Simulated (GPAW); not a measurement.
The system is CuF.

```
Cu F
1.0
     2.47101    0.00000    0.00000
     0.00000    2.47101    0.00000
     0.00000    0.00000    3.41650
Cu F
1 1
Direct
  0.00000 0.00000 0.00000
  0.50000 0.50000 0.50000
```

The cell was built by a generator and needn't be a form met in nature.

Program: GPAW 26.7.0. Alike in all runs: no spin polarisation; cell as given.

Problem. Order these runs on this cell by their pressure, lowest first.
A. level PBE; potentials or basis GPAW PAW data sets (gpaw-data 1.2.1), pw; k mesh 7 × 7 × 5; cutoff (eV) 680; smearing fermi-dirac 0.01 eV; maxiter 150; mesh quality coarse
B. level LDA+U; potentials or basis the program's PAW data sets (release 1.2.1) made for this functional, pw; U Cu d U = 4 eV; k mesh 9 × 9 × 6; cutoff (eV) 650; smearing fermi-dirac 0.05 eV; maxiter 120; convergence default; mesh quality not flagged
C. level LDA; potentials or basis the program's PAW data sets (release 1.2.1) made for this functional, pw; k mesh 9 × 9 × 6; cutoff (eV) 600; smearing fermi-dirac 0.05 eV; maxiter 120; convergence default; mesh quality not flagged

Solution. B (-11.3 GPa), C (-9.1 GPa), A (4.0 GPa).

Caveats: some runs use coarse meshes; with this Cu data set, volumes or pressures lay over 1.5 % or 2 GPa off other programs in two to four cells of ten; the cutoff is short for stress and forces, so pressures can be off by a GPa or more; the run has no spin polarisation; U without spin polarisation on a metal has little footing (some runs).

Not every run made on this cell is shown here.

Time and hardware: 3 timed runs behind this (inputs of 2 atoms) needed 10 to 22 s of wall time each, on one thread of various AMD EPYC, Arm Neoverse and Intel Xeon processors. Of these: LDA single point, 10 s; LDA+U single point, 22 s. This isn't a like-for-like benchmark. The hosts were shared with other jobs, which can slow a run.
